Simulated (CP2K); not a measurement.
# B2SiH4O (SMILES B[SiH]1BO1) at PM6

Aim: the energy change on altering one bond length of B2SiH4O at PM6, from 2 runs. 

The calculation is run with CP2K 2026.2.

1 further run of the same task is left out (set aside as unsound or not needed).

**1. The structure to begin with**

B2SiH4O: 8 atoms, total charge 0, spin state singlet. As SMILES, `B[SiH]1BO1`. The shape is that of a GFN2-xTB optimisation.

Bond lengths: B1–Si2 1.900 Å, Si2–B3 1.930 Å, Si2–O4 1.851 Å, B3–O4 1.297 Å, B1–H5 1.173 Å, B1–H6 1.174 Å, Si2–H7 1.470 Å, B3–H8 1.158 Å. Some angles: B1–Si2–B3 121.1°, B1–Si2–O4 111.5°, B3–Si2–O4 40.0°, Si2–B3–O4 66.7°, Si2–O4–B3 73.3°, B1–Si2–H7 128.4°, B3–Si2–H7 109.4°, O4–Si2–H7 99.9°, Si2–B1–H5 120.5°, Si2–B1–H6 121.8°.

**2. Energy and forces at PM6**

Contents of molecule.pdb:

```
HETATM    1 B    MOL A   1      -0.608   1.499  -0.346  1.00  0.00           B
HETATM    2 Si   MOL A   1       0.562   0.002  -0.337  1.00  0.00          SI
HETATM    3 B    MOL A   1       0.006  -1.694   0.398  1.00  0.00           B
HETATM    4 O    MOL A   1       0.509  -0.891   1.283  1.00  0.00           O
HETATM    5 H    MOL A   1      -0.507   2.328  -1.170  1.00  0.00           H
HETATM    6 H    MOL A   1      -1.550   1.552   0.352  1.00  0.00           H
HETATM    7 H    MOL A   1       2.009  -0.027  -0.593  1.00  0.00           H
HETATM    8 H    MOL A   1      -0.422  -2.770   0.412  1.00  0.00           H
END
```

Contents of molecule.inp:

```
&force_eval
 method QS
 &dft
  &qs
   method PM6
   eps_default 1.0E-10
   &se
    &coulomb
     cutoff [angstrom] 50
     rc_range [angstrom] 0
    &end
    &exchange
     cutoff [angstrom] 50
     rc_range [angstrom] 0
    &end
   &end
  &end
  ! isolated system
  &poisson
   periodic NONE
   poisson_solver ANALYTIC
  &end
  ! SCF settings
  &scf
   scf_guess ATOMIC
   eps_scf 1.0E-06
   max_scf 80
   added_mos 2
   &diagonalization
    algorithm STANDARD
   &end
   &mixing
    method DIRECT_P_MIXING
    alpha 0.4
   &end
  &end
  &print
   &moments
    periodic F
    reference COM
    max_moment 1
   &end
   &mo ON
    energies T
    occupation_numbers T
    ndigits 6
    &each
     qs_scf 0
    &end
    add_last NUMERIC
   &end
   &hirshfeld OFF
   &end
  &end
 &end
 ! atoms, cell and kinds
 &subsys
  ! vacuum box
  &cell
   abc 13.6 15.1 12.5
   periodic NONE
  &end
  &topology
   coord_file_name molecule.pdb
   coord_file_format PDB
   conn_file_format OFF
   &center_coordinates
   &end
  &end
 &end
 &print
  &forces ON
  &end
 &end
&end

&global
 project_name molecule
 run_type ENERGY_FORCE
 print_level MEDIUM
&end
```

Command:

```sh
OMP_NUM_THREADS=1 cp2k.psmp molecule.inp > molecule.out
```

The program printed:

```text
CP2K| version string:                                       CP2K version 2026.2
[...]
 GLOBAL| Method name                                                        CP2K
[...]
 GLOBAL| Run type                                                   ENERGY_FORCE
[...]
                             - Atoms:                                          8
[...]
                             - Spherical basis functions:                     25
[...]
 Number of electrons:                                                         20
[...]
     1 P_Mix/Diag. 0.40E+00    0.0     0.83811628       -14.7217858321 -1.47E+01
[...]
    19 DIIS/Diag.  0.13E-06    0.0     0.00000066       -19.2824291788 -2.31E-12
  *** SCF run converged in    19 steps ***
  Core-core repulsion energy [eV]:                            851.64756353313464
  Core Hamiltonian energy [eV]:                              -829.60036603383469
  Two-electron integral energy [eV]:                        -1093.49755913843433
  Electronic energy [eV]:                                   -1376.34914560305197
  Total energy [eV]:                                         -524.70158206991721
  Atomic reference energy [eV]:                               527.70608534427902
  Heat of formation [kcal/mol]:                                69.28549695899444
[...]
 SE_DIPOLE| Moment [Debye]          0.27080281      -0.68611703       1.70668190
 SE_DIPOLE| Derivative [a.u.]       0.00000000       0.00000000       0.00000000
 ENERGY| Total FORCE_EVAL ( QS ) energy [hartree]            -19.282429178753873
 FORCES| Atomic forces [hartree/bohr]
 FORCES|   Atom     x               y               z               |f|
 FORCES|      1 -1.27712433E-02  2.53308604E-02 -3.14034348E-03   2.85415294E-02
 FORCES|      2  3.10755203E-02 -7.41839204E-03 -4.31619839E-03   3.22389527E-02
 FORCES|      3 -3.01321290E-02 -4.92327506E-02 -1.58466776E-02   5.98575486E-02
 FORCES|      4  1.70999602E-02  2.33889652E-02  3.08231578E-02   4.23027114E-02
 FORCES|      5 -1.74900274E-03  6.32622961E-03 -7.17681964E-03   9.72558131E-03
 FORCES|      6 -5.66813472E-03  2.94449697E-05  5.41294139E-03   7.83763693E-03
 FORCES|      7  5.42456291E-03  1.01496279E-02 -5.50345361E-03   1.27565211E-02
 FORCES|      8 -3.27953365E-03 -8.57398540E-03 -2.52606514E-04   9.18326612E-03
 FORCES| Sum    -4.85722573E-17 -2.77555756E-17 -2.56739074E-16
 FORCES| Total atomic force                                       2.62763370E-16
[...]
```

Wall time 0.24 s (1 thread of Arm Neoverse V2, shared host).

**3. The distorted shape, same level**

Contents of molecule.pdb:

```
HETATM    1 B    MOL A   1      -0.463   1.496  -0.371  1.00  0.00           B
HETATM    2 Si   MOL A   1       0.706  -0.001  -0.362  1.00  0.00          SI
HETATM    3 B    MOL A   1       0.151  -1.697   0.373  1.00  0.00           B
HETATM    4 O    MOL A   1       0.654  -0.894   1.258  1.00  0.00           O
HETATM    5 H    MOL A   1      -0.363   2.325  -1.195  1.00  0.00           H
HETATM    6 H    MOL A   1      -1.405   1.549   0.326  1.00  0.00           H
HETATM    7 H    MOL A   1       2.009  -0.027  -0.593  1.00  0.00           H
HETATM    8 H    MOL A   1      -0.277  -2.773   0.386  1.00  0.00           H
END
```

Contents of calc.inp:

```
&GLOBAL
  PROJECT calc
  RUN_TYPE ENERGY_FORCE
  PRINT_LEVEL MEDIUM
&END GLOBAL

&FORCE_EVAL
  METHOD QUICKSTEP
  &DFT
    &QS
      METHOD PM6
      EPS_DEFAULT 1.0E-10
      &SE
        &COULOMB
          CUTOFF [angstrom] 50
          RC_RANGE [angstrom] 0
        &END COULOMB
        &EXCHANGE
          CUTOFF [angstrom] 50
          RC_RANGE [angstrom] 0
        &END EXCHANGE
      &END SE
    &END QS
    &POISSON
      PERIODIC NONE
      POISSON_SOLVER ANALYTIC
    &END POISSON
    &SCF
      SCF_GUESS ATOMIC
      EPS_SCF 1.0E-06
      MAX_SCF 80
      ADDED_MOS 2
      &DIAGONALIZATION
        ALGORITHM STANDARD
      &END DIAGONALIZATION
      &MIXING
        METHOD DIRECT_P_MIXING
        ALPHA 0.4
      &END MIXING
    &END SCF
    &PRINT
      &MOMENTS
        PERIODIC F
        REFERENCE COM
        MAX_MOMENT 1
      &END MOMENTS
      &MO ON
        ENERGIES T
        OCCUPATION_NUMBERS T
        NDIGITS 6
        &EACH
          QS_SCF 0
        &END EACH
        ADD_LAST NUMERIC
      &END MO
      &HIRSHFELD OFF
      &END HIRSHFELD
    &END PRINT
  &END DFT
  &SUBSYS
    &CELL
      ABC 13.4 15.1 12.5
      PERIODIC NONE
    &END CELL
    &TOPOLOGY
      COORD_FILE_NAME molecule.pdb
      COORD_FILE_FORMAT PDB
      CONN_FILE_FORMAT OFF
      &CENTER_COORDINATES
      &END CENTER_COORDINATES
    &END TOPOLOGY
  &END SUBSYS
  &PRINT
    &FORCES ON
    &END FORCES
  &END PRINT
&END FORCE_EVAL
```

Command:

```sh
OMP_NUM_THREADS=1 cp2k.psmp calc.inp > calc.out
```

The program printed:

```text
CP2K| version string:                                       CP2K version 2026.2
[...]
 GLOBAL| Method name                                                        CP2K
[...]
 GLOBAL| Run type                                                   ENERGY_FORCE
[...]
                             - Atoms:                                          8
[...]
                             - Spherical basis functions:                     25
[...]
 Number of electrons:                                                         20
[...]
     1 P_Mix/Diag. 0.40E+00    0.0     0.81834010       -14.6758378847 -1.47E+01
[...]
    19 DIIS/Diag.  0.83E-07    0.0     0.00000025       -19.2740826119 -3.25E-12
  *** SCF run converged in    19 steps ***
  Core-core repulsion energy [eV]:                            856.10139112124136
  Core Hamiltonian energy [eV]:                              -830.29281266985345
  Two-electron integral energy [eV]:                        -1100.56607777281488
  Electronic energy [eV]:                                   -1380.57585155626089
  Total energy [eV]:                                         -524.47446043501952
  Atomic reference energy [eV]:                               527.70608534427902
  Heat of formation [kcal/mol]:                                74.52304669918284
[...]
 SE_DIPOLE| Moment [Debye]          0.20800651      -0.74306959       1.74487003
 SE_DIPOLE| Derivative [a.u.]       0.00000000       0.00000000       0.00000000
 ENERGY| Total FORCE_EVAL ( QS ) energy [hartree]            -19.274082611886644
 FORCES| Atomic forces [hartree/bohr]
 FORCES|   Atom     x               y               z               |f|
 FORCES|      1 -1.27653496E-02  2.49505367E-02 -3.83822866E-03   2.82880793E-02
 FORCES|      2 -1.56961702E-02 -9.89753523E-03  7.79435962E-03   2.01266739E-02
 FORCES|      3 -3.12588001E-02 -4.94215436E-02 -1.83911537E-02   6.13011916E-02
 FORCES|      4  1.73255291E-02  2.48746046E-02  3.12068587E-02   4.35061828E-02
 FORCES|      5 -1.91550290E-03  6.74074645E-03 -6.99621184E-03   9.90221158E-03
 FORCES|      6 -6.05497448E-03  3.60554455E-04  5.58049882E-03   8.24224985E-03
 FORCES|      7  5.35568757E-02  1.11103059E-02 -1.57423166E-02   5.69174698E-02
 FORCES|      8 -3.19160748E-03 -8.71766920E-03  3.86193698E-04   9.29156931E-03
 FORCES| Sum     2.35922393E-16  5.55111512E-17  1.73472348E-16
 FORCES| Total atomic force                                       2.98049524E-16
[...]
```

Wall time 0.22 s (1 thread of Arm Neoverse V2, shared host).

**4. Outcome**

Level: PM6.

| quantity | value |
| --- | --- |
| first shape: total energy | -19.28243 Eh |
| first shape: dipole moment | 1.86 D |
| first shape: HOMO energy | -7.92 eV |
| first shape: LUMO energy | -1.71 eV |
| first shape: HOMO–LUMO gap | 6.22 eV |
| first shape: heat of formation at this unrelaxed shape | 69.3 kcal/mol |
| first shape: largest force on an atom | 3.078 eV/Å |
| distorted shape: total energy | -19.27408 Eh |
| distorted shape: dipole moment | 1.91 D |
| distorted shape: HOMO energy | -7.88 eV |
| distorted shape: LUMO energy | -1.70 eV |
| distorted shape: HOMO–LUMO gap | 6.18 eV |
| distorted shape: heat of formation at this unrelaxed shape | 74.5 kcal/mol |
| distorted shape: largest force on an atom | 3.152 eV/Å |
| energy change with the Si2–H7 bond shortened from 1.470 to 1.324 Å | 0.227 eV |

With the Si2–H7 bond shortened from 1.470 to 1.324 Å the energy rises by 0.23 eV (21.9 kJ/mol). The first shape isn't relaxed at this level, so the change isn't measured from a minimum. The largest force (first shape) is 3.08 eV/Å: the shape isn't a stationary point for this species at this level.
